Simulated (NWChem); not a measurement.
```tsv
	SMILES	formula	geometry optimised at
A	CCC(C)C	C5H12	PBE0/def2-SVP
B	[SiH](F)(F)C=C=C	C3H4F2Si	PBE0/def2-SVP
C	[GeH][OH]	GeH2O, singlet	PBE-D3(BJ)/def2-SVP
D	C1=CCCS1	C4H6S	PBE0/def2-SVP
```

Problem. Rank by dipole moment, lowest first, as NWChem gives it at B3LYP/def2-TZVP. Flexible species stand in one conformer each, which need not be the lowest.

Solution. A (0.15 D), C (1.14 D), D (1.52 D), B (2.66 D)
